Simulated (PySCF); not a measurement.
# CrF6 (-2): ligand-field states

What do calculations give for the ligand-field states of CrF6 (-2)?

Programs: PySCF 2.14.0, with routines of our own; each step states its level. All values are computed. Atoms count from 0.

### 1 The system as given

7 atoms, charge -2, states of the metal's open shell are computed; geometry from: model geometry, bond lengths from ionic radii.

### 2 Ligand-field states: state-averaged CASSCF in water

Job settings and geometry (Å):

```
{"job": {"kind": "lf", "basis": {"metal": "x2c-TZVPall", "ligand": "x2c-SVPall"}, "nevpt": true, "solvent": "water"}, "charge": -2, "metal": "Cr", "open_shell": "d2"}
Cr     0.000000     0.000000     0.000000
F      0.000000     0.000000     1.850000
F      0.000000     0.000000    -1.850000
F      1.850000     0.000000     0.000000
F     -1.850000     0.000000     0.000000
F      0.000000     1.850000     0.000000
F     -0.000000    -1.850000     0.000000
```

Level: state-averaged CASSCF of the metal d shell, SC-NEVPT2 on the averaged canonical orbitals, state-interaction spin-orbit coupling.

Launch:

```
OMP_NUM_THREADS=1 python lf_run.py task.json out
```

This one command runs all jobs of the session in turn.

The log of the run, shortened:

```text
basis functions 132, electrons 80, active (2e, 5o)
stage 1: DIIS on the effective Fock matrix, level shift 0.30
cycle   1  E = -1645.6049878652  dE = -1.646e+03  max|g| = 1.152e+00
cycle   2  E = -1645.3774990408  dE =  2.275e-01  max|g| = 7.868e-01
cycle   3  E = -1646.5840924067  dE = -1.207e+00  max|g| = 1.786e-01
cycle   4  E = -1646.6112558991  dE = -2.716e-02  max|g| = 7.978e-02
cycle   5  E = -1646.6175429012  dE = -6.287e-03  max|g| = 3.098e-02
cycle   6  E = -1646.6192775073  dE = -1.735e-03  max|g| = 9.314e-03
cycle   7  E = -1646.6193777700  dE = -1.003e-04  max|g| = 1.145e-02
cycle   8  E = -1646.6194540608  dE = -7.629e-05  max|g| = 7.791e-03
cycle   9  E = -1646.6194681997  dE = -1.414e-05  max|g| = 5.304e-03
cycle  10  E = -1646.6194837150  dE = -1.552e-05  max|g| = 3.471e-03
[... 6 cycles left out ...]
cycle  17  E = -1646.6194711344  dE =  8.026e-06  max|g| = 5.819e-03
cycle  18  E = -1646.6194588632  dE =  1.227e-05  max|g| = 7.045e-03
cycle  19  E = -1646.6194407951  dE =  1.807e-05  max|g| = 8.540e-03
cycle  20  E = -1646.6194140390  dE =  2.676e-05  max|g| = 1.037e-02
cycle  21  E = -1646.6193742363  dE =  3.980e-05  max|g| = 1.262e-02
cycle  22  E = -1646.6193148400  dE =  5.940e-05  max|g| = 1.537e-02
cycle  23  E = -1646.6192258486  dE =  8.899e-05  max|g| = 1.879e-02
cycle  24  E = -1646.6190914507  dE =  1.344e-04  max|g| = 2.297e-02
cycle  25  E = -1646.6188835060  dE =  2.079e-04  max|g| = 2.814e-02
cycle  26  E = -1646.6185437251  dE =  3.398e-04  max|g| = 3.464e-02
stage 2: quasi-Newton rotations from the point of smallest gradient
cycle  28  E = -1646.6194923761  dE = -4.640e-06  max|g| = 2.909e-03
cycle  29  E = -1646.6194974292  dE = -5.053e-06  max|g| = 3.345e-04
cycle  30  E = -1646.6194976132  dE = -1.840e-07  max|g| = 1.455e-04
cycle  31  E = -1646.6194976501  dE = -3.687e-08  max|g| = 4.103e-05
cycle  32  E = -1646.6194976521  dE = -1.975e-09  max|g| = 1.032e-05
cycle  33  E = -1646.6194976522  dE = -1.212e-10  max|g| = 1.982e-06
converged average energy = -1646.6194976522

 mult deg   label        CASSCF/cm-1   NEVPT2/cm-1
   3   3   3T1g                0.0           0.0
   1   3   1T2g            15186.1       13300.1
   1   2   1Eg             15650.2       13524.3
   3   3   3T2g            17840.5       21870.5
   1   1   1A1g            32411.6       29362.2
   3   3   3T1g            31587.4       31838.9
   1   3   1T2g            34151.4       35730.5
   1   3   1T1g            37889.4       39202.3
   3   1   3A2g            37620.1       45371.6
   1   2   1Eg             53726.8       58458.6
   1   1   1A1g            74674.5       73232.7

spin-orbit levels / cm-1
      0.00  x2  3T1g 1.00
      6.29  x3  3T1g 1.00
    383.66  x3  3T1g 1.00
    569.80  x1  3T1g 1.00
  13487.45  x3  1T2g 1.00
  13724.23  x2  1Eg 1.00
  21928.91  x1  3T2g 1.00
  22009.79  x3  3T2g 1.00
  22143.57  x3  3T2g 1.00
  22147.13  x2  3T2g 1.00
  29538.30  x1  1A1g 0.99
  31831.07  x1  3T1g 0.99
  31925.07  x3  3T1g 1.00
  32150.45  x3  3T1g 1.00
  32161.00  x2  3T1g 1.00
  35935.95  x3  1T2g 1.00
  39406.85  x3  1T1g 1.00
  45585.87  x3  3A2g 1.00
  58665.76  x2  1Eg 1.00
  73442.11  x1  1A1g 1.00
```

Wall time 9.7 s (1 thread of Arm Neoverse V1, shared host); peak memory 0.32 GiB.

From this job:

```csv
quantity,value
spin-orbit constant ζ,270 cm⁻¹
```

Powder susceptibility:

```csv
T (K),χT (cm³ K/mol),μ(eff)
2,0.051,0.64
5,0.099,0.89
10,0.126,1.00
20,0.155,1.11
30,0.179,1.20
50,0.227,1.35
75,0.287,1.51
100,0.345,1.66
150,0.460,1.92
200,0.566,2.13
250,0.659,2.30
300,0.738,2.43
```

The fields below are evaluated on a grid from the run's orbitals.

The spin density lies nearest to Cr0 91 %.

### 3 Ligand-field states: state-averaged CASSCF (bond length × 0.92) in water

Job settings and geometry (Å):

```
{"job": {"kind": "lf", "basis": {"metal": "x2c-TZVPall", "ligand": "x2c-SVPall"}, "nevpt": true, "solvent": "water", "reuse": true}, "charge": -2, "metal": "Cr", "open_shell": "d2"}
Cr     0.000000     0.000000     0.000000
F      0.000000     0.000000     1.702000
F      0.000000     0.000000    -1.702000
F      1.702000     0.000000     0.000000
F     -1.702000     0.000000     0.000000
F      0.000000     1.702000     0.000000
F     -0.000000    -1.702000     0.000000
```

With the program's defaults for keys left out, this is: state-averaged CASSCF of the metal d shell, SC-NEVPT2 on the averaged canonical orbitals, state-interaction spin-orbit coupling.

The log of the run:

```text
basis functions 132, electrons 80, active (2e, 5o)
start from the orbitals of the previous structure
stage 1: DIIS on the effective Fock matrix, level shift 0.30
cycle   1  E = -1642.5283541343  dE = -1.643e+03  max|g| = 5.907e+00
cycle   2  E = -1646.0230058393  dE = -3.495e+00  max|g| = 9.000e-01
cycle   3  E = -1646.2105742863  dE = -1.876e-01  max|g| = 6.061e-01
cycle   4  E = -1646.5115983149  dE = -3.010e-01  max|g| = 1.835e-01
cycle   5  E = -1646.5500620518  dE = -3.846e-02  max|g| = 2.435e-02
cycle   6  E = -1646.5508825282  dE = -8.205e-04  max|g| = 9.960e-03
cycle   7  E = -1646.5510540483  dE = -1.715e-04  max|g| = 5.945e-03
cycle   8  E = -1646.5510893928  dE = -3.534e-05  max|g| = 3.267e-03
cycle   9  E = -1646.5510984218  dE = -9.029e-06  max|g| = 1.709e-03
cycle  10  E = -1646.5511006689  dE = -2.247e-06  max|g| = 8.601e-04
cycle  11  E = -1646.5511010952  dE = -4.263e-07  max|g| = 4.233e-04
cycle  12  E = -1646.5511012540  dE = -1.588e-07  max|g| = 1.931e-04
cycle  13  E = -1646.5511012913  dE = -3.728e-08  max|g| = 8.663e-05
cycle  14  E = -1646.5511012975  dE = -6.223e-09  max|g| = 4.899e-05
cycle  15  E = -1646.5511012989  dE = -1.393e-09  max|g| = 3.653e-05
cycle  16  E = -1646.5511012996  dE = -6.603e-10  max|g| = 2.224e-05
cycle  17  E = -1646.5511012998  dE = -1.935e-10  max|g| = 1.549e-05
cycle  18  E = -1646.5511012998  dE = -8.208e-11  max|g| = 1.096e-05
cycle  19  E = -1646.5511012999  dE = -3.638e-11  max|g| = 8.221e-06
converged average energy = -1646.5511012999

 mult deg   label        CASSCF/cm-1   NEVPT2/cm-1
   3   3   3T1g                0.0           0.0
   1   3   1T2g            14736.9       12876.1
   1   2   1Eg             15099.6       13022.7
   1   1   1A1g            32948.9       28970.3
   3   3   3T2g            25969.2       29745.8
   3   3   3T1g            39372.5       39476.8
   1   3   1T2g            41853.0       43330.3
   1   3   1T1g            45905.1       46882.5
   3   1   3A2g            53870.7       61191.8
   1   2   1Eg             70128.2       74455.6
   1   1   1A1g            89672.8       88825.5

spin-orbit levels / cm-1
      0.00  x2  3T1g 1.00
      4.21  x3  3T1g 1.00
    362.87  x3  3T1g 1.00
    538.20  x1  3T1g 1.00
  13059.25  x3  1T2g 1.00
  13211.69  x2  1Eg 1.00
  29154.36  x1  1A1g 1.00
  29793.02  x1  3T2g 1.00
  29866.92  x3  3T2g 1.00
  30004.75  x3  3T2g 1.00
  30006.74  x2  3T2g 1.00
  39456.00  x1  3T1g 1.00
  39559.25  x3  3T1g 1.00
  39765.31  x3  3T1g 1.00
  39776.74  x2  3T1g 1.00
  43526.94  x3  1T2g 1.00
  47074.52  x3  1T1g 1.00
  61388.76  x3  3A2g 1.00
  74649.24  x2  1Eg 1.00
  89020.23  x1  1A1g 1.00
```

It took 5.9 s on 1 thread of Arm Neoverse V1, shared host; peak memory 0.31 GiB.

Warnings kept with the result: strongly covalent, metal-shell active space is small for this complex.

In short:

```csv
quantity,value
spin-orbit constant ζ,268 cm⁻¹
```

Powder susceptibility:

```csv
T (K),χT (cm³ K/mol),μ(eff)
2,0.084,0.82
20,0.179,1.20
100,0.370,1.72
300,0.754,2.46
```

### 4 Ligand-field states: state-averaged CASSCF (bond length × 0.95) in water

Job settings and geometry (Å):

```
{"job": {"kind": "lf", "basis": {"metal": "x2c-TZVPall", "ligand": "x2c-SVPall"}, "nevpt": true, "solvent": "water", "reuse": true}, "charge": -2, "metal": "Cr", "open_shell": "d2"}
Cr     0.000000     0.000000     0.000000
F      0.000000     0.000000     1.757500
F      0.000000     0.000000    -1.757500
F      1.757500     0.000000     0.000000
F     -1.757500     0.000000     0.000000
F      0.000000     1.757500     0.000000
F     -0.000000    -1.757500     0.000000
```

Level: state-averaged CASSCF of the metal d shell, SC-NEVPT2 on the averaged canonical orbitals, state-interaction spin-orbit coupling.

The log of the run:

```text
basis functions 132, electrons 80, active (2e, 5o)
start from the orbitals of the previous structure
stage 1: DIIS on the effective Fock matrix, level shift 0.30
cycle   1  E = -1645.8390565801  dE = -1.646e+03  max|g| = 2.793e+00
cycle   2  E = -1646.5693719530  dE = -7.303e-01  max|g| = 3.290e-01
cycle   3  E = -1646.5902566904  dE = -2.088e-02  max|g| = 1.038e-01
cycle   4  E = -1646.5890796550  dE =  1.177e-03  max|g| = 1.253e-01
cycle   5  E = -1646.5943317812  dE = -5.252e-03  max|g| = 7.920e-02
cycle   6  E = -1646.5982979403  dE = -3.966e-03  max|g| = 3.208e-02
cycle   7  E = -1646.5985880387  dE = -2.901e-04  max|g| = 2.727e-02
cycle   8  E = -1646.5987888397  dE = -2.008e-04  max|g| = 2.180e-02
cycle   9  E = -1646.5989572686  dE = -1.684e-04  max|g| = 1.618e-02
cycle  10  E = -1646.5990443448  dE = -8.708e-05  max|g| = 1.231e-02
cycle  11  E = -1646.5990612168  dE = -1.687e-05  max|g| = 1.147e-02
cycle  12  E = -1646.5990735919  dE = -1.238e-05  max|g| = 1.070e-02
cycle  13  E = -1646.5990835713  dE = -9.979e-06  max|g| = 1.004e-02
cycle  14  E = -1646.5990931192  dE = -9.548e-06  max|g| = 9.322e-03
cycle  15  E = -1646.5991060038  dE = -1.288e-05  max|g| = 8.386e-03
cycle  16  E = -1646.5991166378  dE = -1.063e-05  max|g| = 7.438e-03
cycle  17  E = -1646.5991272915  dE = -1.065e-05  max|g| = 6.060e-03
cycle  18  E = -1646.5991315121  dE = -4.221e-06  max|g| = 5.705e-03
cycle  19  E = -1646.5991341440  dE = -2.632e-06  max|g| = 5.401e-03
cycle  20  E = -1646.5991361011  dE = -1.957e-06  max|g| = 4.951e-03
cycle  21  E = -1646.5991351368  dE =  9.643e-07  max|g| = 5.155e-03
cycle  22  E = -1646.5991350008  dE =  1.361e-07  max|g| = 5.303e-03
cycle  23  E = -1646.5991340039  dE =  9.969e-07  max|g| = 5.619e-03
cycle  24  E = -1646.5991327628  dE =  1.241e-06  max|g| = 5.738e-03
cycle  25  E = -1646.5991326389  dE =  1.239e-07  max|g| = 5.797e-03
cycle  26  E = -1646.5991275284  dE =  5.111e-06  max|g| = 5.325e-03
stage 2: quasi-Newton rotations from the point of smallest gradient
cycle  28  E = -1646.5991453831  dE = -9.282e-06  max|g| = 3.950e-03
cycle  29  E = -1646.5991546825  dE = -9.299e-06  max|g| = 3.525e-04
cycle  30  E = -1646.5991549278  dE = -2.453e-07  max|g| = 1.570e-04
cycle  31  E = -1646.5991549683  dE = -4.051e-08  max|g| = 4.964e-05
cycle  32  E = -1646.5991549713  dE = -3.013e-09  max|g| = 1.097e-05
cycle  33  E = -1646.5991549715  dE = -2.037e-10  max|g| = 5.193e-06
converged average energy = -1646.5991549715

 mult deg   label        CASSCF/cm-1   NEVPT2/cm-1
   3   3   3T1g                0.0           0.0
   1   3   1T2g            14928.4       13052.9
   1   2   1Eg             15322.7       13233.1
   3   3   3T2g            22393.3       26242.2
   1   1   1A1g            32810.2       29163.8
   3   3   3T1g            35944.5       36089.1
   1   3   1T2g            38459.7       39960.6
   1   3   1T1g            42402.2       43492.2
   3   1   3A2g            46708.9       54153.5
   1   2   1Eg             62930.7       67396.6
   1   1   1A1g            83000.0       81975.4

spin-orbit levels / cm-1
      0.00  x2  3T1g 1.00
      4.97  x3  3T1g 1.00
    371.32  x3  3T1g 1.00
    551.02  x1  3T1g 1.00
  13238.62  x3  1T2g 1.00
  13426.55  x1  1Eg 1.00
  13426.56  x1  1Eg 1.00
  26293.86  x1  3T2g 1.00
  26369.84  x3  3T2g 1.00
  26506.83  x3  3T2g 1.00
  26509.40  x2  3T2g 1.00
  29349.41  x1  1A1g 1.00
  36068.78  x1  3T1g 1.00
  36173.01  x3  3T1g 1.00
  36386.72  x3  3T1g 1.00
  36397.90  x1  3T1g 1.00
  36397.92  x1  3T1g 1.00
  40161.19  x3  1T2g 1.00
  43689.20  x3  1T1g 1.00
  54357.05  x3  3A2g 1.00
  67595.63  x1  1Eg 1.00
  67595.65  x1  1Eg 1.00
  82175.98  x1  1A1g 1.00
```

Wall time 7.8 s (1 thread of Arm Neoverse V1, shared host); peak memory 0.31 GiB.

Warnings kept with the result: strongly covalent, metal-shell active space is small for this complex.

From this job:

```csv
quantity,value
spin-orbit constant ζ,269 cm⁻¹
```

Powder susceptibility:

```csv
T (K),χT (cm³ K/mol),μ(eff)
2,0.069,0.74
20,0.169,1.16
100,0.360,1.70
300,0.747,2.44
```

### 5 Ligand-field states: state-averaged CASSCF (bond length × 0.98) in water

Job settings and geometry (Å):

```
{"job": {"kind": "lf", "basis": {"metal": "x2c-TZVPall", "ligand": "x2c-SVPall"}, "nevpt": true, "solvent": "water", "reuse": true}, "charge": -2, "metal": "Cr", "open_shell": "d2"}
Cr     0.000000     0.000000     0.000000
F      0.000000     0.000000     1.813000
F      0.000000     0.000000    -1.813000
F      1.813000     0.000000     0.000000
F     -1.813000     0.000000     0.000000
F      0.000000     1.813000     0.000000
F     -0.000000    -1.813000     0.000000
```

Level: state-averaged CASSCF of the metal d shell, SC-NEVPT2 on the averaged canonical orbitals, state-interaction spin-orbit coupling.

The log of the run:

```text
basis functions 132, electrons 80, active (2e, 5o)
start from the orbitals of the previous structure
stage 1: DIIS on the effective Fock matrix, level shift 0.30
cycle   1  E = -1646.0359432987  dE = -1.646e+03  max|g| = 2.305e+00
cycle   2  E = -1646.5942838122  dE = -5.583e-01  max|g| = 2.919e-01
cycle   3  E = -1646.6088862800  dE = -1.460e-02  max|g| = 1.119e-01
cycle   4  E = -1646.6098091998  dE = -9.229e-04  max|g| = 1.171e-01
cycle   5  E = -1646.6124369754  dE = -2.628e-03  max|g| = 8.748e-02
cycle   6  E = -1646.6167108254  dE = -4.274e-03  max|g| = 4.657e-02
cycle   7  E = -1646.6169163324  dE = -2.055e-04  max|g| = 4.573e-02
cycle   8  E = -1646.6172874134  dE = -3.711e-04  max|g| = 4.058e-02
cycle   9  E = -1646.6178332855  dE = -5.459e-04  max|g| = 3.240e-02
cycle  10  E = -1646.6179388399  dE = -1.056e-04  max|g| = 3.083e-02
cycle  11  E = -1646.6177735075  dE =  1.653e-04  max|g| = 3.418e-02
cycle  12  E = -1646.6175261970  dE =  2.473e-04  max|g| = 3.837e-02
cycle  13  E = -1646.6171306378  dE =  3.956e-04  max|g| = 4.340e-02
cycle  14  E = -1646.6165657318  dE =  5.649e-04  max|g| = 4.651e-02
cycle  15  E = -1646.6155370737  dE =  1.029e-03  max|g| = 4.929e-02
stage 2: quasi-Newton rotations from the point of smallest gradient
cycle  17  E = -1646.6182778905  dE = -3.391e-04  max|g| = 2.582e-02
cycle  18  E = -1646.6186855335  dE = -4.076e-04  max|g| = 2.078e-03
cycle  19  E = -1646.6186959279  dE = -1.039e-05  max|g| = 1.076e-03
cycle  20  E = -1646.6186978209  dE = -1.893e-06  max|g| = 2.952e-04
cycle  21  E = -1646.6186979388  dE = -1.178e-07  max|g| = 7.475e-05
cycle  22  E = -1646.6186979461  dE = -7.298e-09  max|g| = 1.680e-05
cycle  23  E = -1646.6186979463  dE = -2.099e-10  max|g| = 3.432e-06
converged average energy = -1646.6186979463

 mult deg   label        CASSCF/cm-1   NEVPT2/cm-1
   3   3   3T1g                0.0           0.0
   1   3   1T2g            15091.9       13208.0
   1   2   1Eg             15525.7       13417.3
   3   3   3T2g            19476.5       23419.5
   1   1   1A1g            32591.2       29297.3
   3   3   3T1g            33152.4       33347.3
   1   3   1T2g            35697.5       37237.6
   1   3   1T1g            39520.1       40732.6
   3   1   3A2g            40879.5       48485.5
   1   2   1Eg             57038.9       61654.9
   1   1   1A1g            77636.4       76373.1

spin-orbit levels / cm-1
      0.00  x2  3T1g 1.00
      5.76  x3  3T1g 1.00
    379.01  x3  3T1g 1.00
    562.72  x1  3T1g 1.00
  13395.13  x3  1T2g 1.00
  13614.74  x1  1Eg 1.00
  13614.76  x1  1Eg 1.00
  23475.25  x1  3T2g 1.00
  23553.90  x3  3T2g 1.00
  23689.30  x3  3T2g 1.00
  23692.45  x1  3T2g 1.00
  23692.46  x1  3T2g 1.00
  29480.74  x1  1A1g 0.99
  33330.90  x1  3T1g 0.99
  33432.54  x1  3T1g 1.00
  33432.56  x1  3T1g 1.00
  33432.57  x1  3T1g 1.00
  33653.45  x1  3T1g 1.00
  33653.47  x1  3T1g 1.00
  33653.48  x1  3T1g 1.00
  33664.29  x1  3T1g 1.00
  33664.32  x1  3T1g 1.00
  37441.40  x1  1T2g 1.00
  37441.41  x1  1T2g 1.00
  37441.43  x1  1T2g 1.00
  40934.29  x1  1T1g 1.00
  40934.32  x1  1T1g 1.00
  40934.35  x1  1T1g 1.00
  48695.62  x3  3A2g 1.00
  61858.99  x2  1Eg 1.00
```

It took 6.5 s on 1 thread of Arm Neoverse V1, shared host; peak memory 0.31 GiB.

Warnings kept with the result: strongly covalent, metal-shell active space is small for this complex.

In short:

```csv
quantity,value
spin-orbit constant ζ,270 cm⁻¹
```

Powder susceptibility:

```csv
T (K),χT (cm³ K/mol),μ(eff)
2,0.057,0.68
20,0.160,1.13
100,0.351,1.68
300,0.741,2.44
```

### 6 Ligand-field states: state-averaged CASSCF (bond length × 1.02) in water

Job settings and geometry (Å):

```
{"job": {"kind": "lf", "basis": {"metal": "x2c-TZVPall", "ligand": "x2c-SVPall"}, "nevpt": true, "solvent": "water", "reuse": true}, "charge": -2, "metal": "Cr", "open_shell": "d2"}
Cr     0.000000     0.000000     0.000000
F      0.000000     0.000000     1.887000
F      0.000000     0.000000    -1.887000
F      1.887000     0.000000     0.000000
F     -1.887000     0.000000     0.000000
F      0.000000     1.887000     0.000000
F     -0.000000    -1.887000     0.000000
```

With the program's defaults for keys left out, this is: state-averaged CASSCF of the metal d shell, SC-NEVPT2 on the averaged canonical orbitals, state-interaction spin-orbit coupling.

The log of the run:

```text
basis functions 132, electrons 80, active (2e, 5o)
start from the orbitals of the previous structure
stage 1: DIIS on the effective Fock matrix, level shift 0.30
cycle   1  E = -1645.8633104226  dE = -1.646e+03  max|g| = 2.323e+00
cycle   2  E = -1646.5787813020  dE = -7.155e-01  max|g| = 3.123e-01
cycle   3  E = -1646.5950202125  dE = -1.624e-02  max|g| = 1.492e-01
cycle   4  E = -1646.5989583182  dE = -3.938e-03  max|g| = 1.423e-01
cycle   5  E = -1646.5975300434  dE =  1.428e-03  max|g| = 1.258e-01
cycle   6  E = -1646.6047911402  dE = -7.261e-03  max|g| = 8.518e-02
cycle   7  E = -1646.6032211743  dE =  1.570e-03  max|g| = 9.448e-02
cycle   8  E = -1646.6027998735  dE =  4.213e-04  max|g| = 9.665e-02
cycle   9  E = -1646.6049966567  dE = -2.197e-03  max|g| = 8.606e-02
cycle  10  E = -1646.5985735448  dE =  6.423e-03  max|g| = 1.160e-01
cycle  11  E = -1646.5851345162  dE =  1.344e-02  max|g| = 1.561e-01
cycle  12  E = -1646.5408033524  dE =  4.433e-02  max|g| = 2.267e-01
cycle  13  E = -1646.4347094696  dE =  1.061e-01  max|g| = 3.368e-01
cycle  14  E = -1646.1621565052  dE =  2.726e-01  max|g| = 6.179e-01
cycle  15  E = -1645.4280769706  dE =  7.341e-01  max|g| = 1.309e+00
stage 2: quasi-Newton rotations from the point of smallest gradient
cycle  17  E = -1646.6075434302  dE = -2.752e-03  max|g| = 8.833e-02
cycle  18  E = -1646.6123580379  dE = -4.815e-03  max|g| = 7.916e-03
cycle  19  E = -1646.6124466876  dE = -8.865e-05  max|g| = 2.569e-03
cycle  20  E = -1646.6124585345  dE = -1.185e-05  max|g| = 8.774e-04
cycle  21  E = -1646.6124597171  dE = -1.183e-06  max|g| = 2.801e-04
cycle  22  E = -1646.6124598438  dE = -1.267e-07  max|g| = 4.699e-05
cycle  23  E = -1646.6124598463  dE = -2.480e-09  max|g| = 5.107e-06
converged average energy = -1646.6124598463

 mult deg   label        CASSCF/cm-1   NEVPT2/cm-1
   3   3   3T1g                0.0           0.0
   1   3   1T2g            15269.1       13387.3
   1   2   1Eg             15766.3       13625.8
   3   3   3T2g            16415.1       20554.3
   1   1   1A1g            32213.3       29413.3
   3   3   3T1g            30223.4       30530.1
   1   3   1T2g            32806.3       34445.3
   1   3   1T1g            36456.5       37877.8
   3   1   3A2g            34791.5       42723.1
   1   2   1Eg             50838.0       55715.5
   1   1   1A1g            72129.3       70510.2

spin-orbit levels / cm-1
      0.00  x2  3T1g 1.00
      6.81  x3  3T1g 1.00
    387.89  x3  3T1g 1.00
    576.25  x1  3T1g 1.00
  13574.08  x3  1T2g 1.00
  13827.83  x2  1Eg 1.00
  20615.11  x1  3T2g 1.00
  20698.67  x3  3T2g 1.00
  20830.30  x3  3T2g 1.00
  20834.26  x2  3T2g 1.00
  29557.55  x1  1A1g 0.94 3T1g 0.06
  30555.19  x1  3T1g 0.94 1A1g 0.06
  30617.12  x3  3T1g 1.00
  30846.75  x3  3T1g 1.00
  30856.93  x2  3T1g 1.00
  34651.95  x3  1T2g 1.00
  38084.95  x3  1T1g 1.00
  42941.56  x3  3A2g 1.00
  55925.48  x2  1Eg 1.00
  70722.71  x1  1A1g 1.00
```

Run time: 6.5 s. Hardware: 1 thread of Arm Neoverse V1, shared host; peak memory 0.31 GiB.

In short:

```csv
quantity,value
spin-orbit constant ζ,271 cm⁻¹
```

Powder susceptibility:

```csv
T (K),χT (cm³ K/mol),μ(eff)
2,0.045,0.60
20,0.150,1.09
100,0.341,1.65
300,0.735,2.42
```

(Part 1 of 2 ends here.)
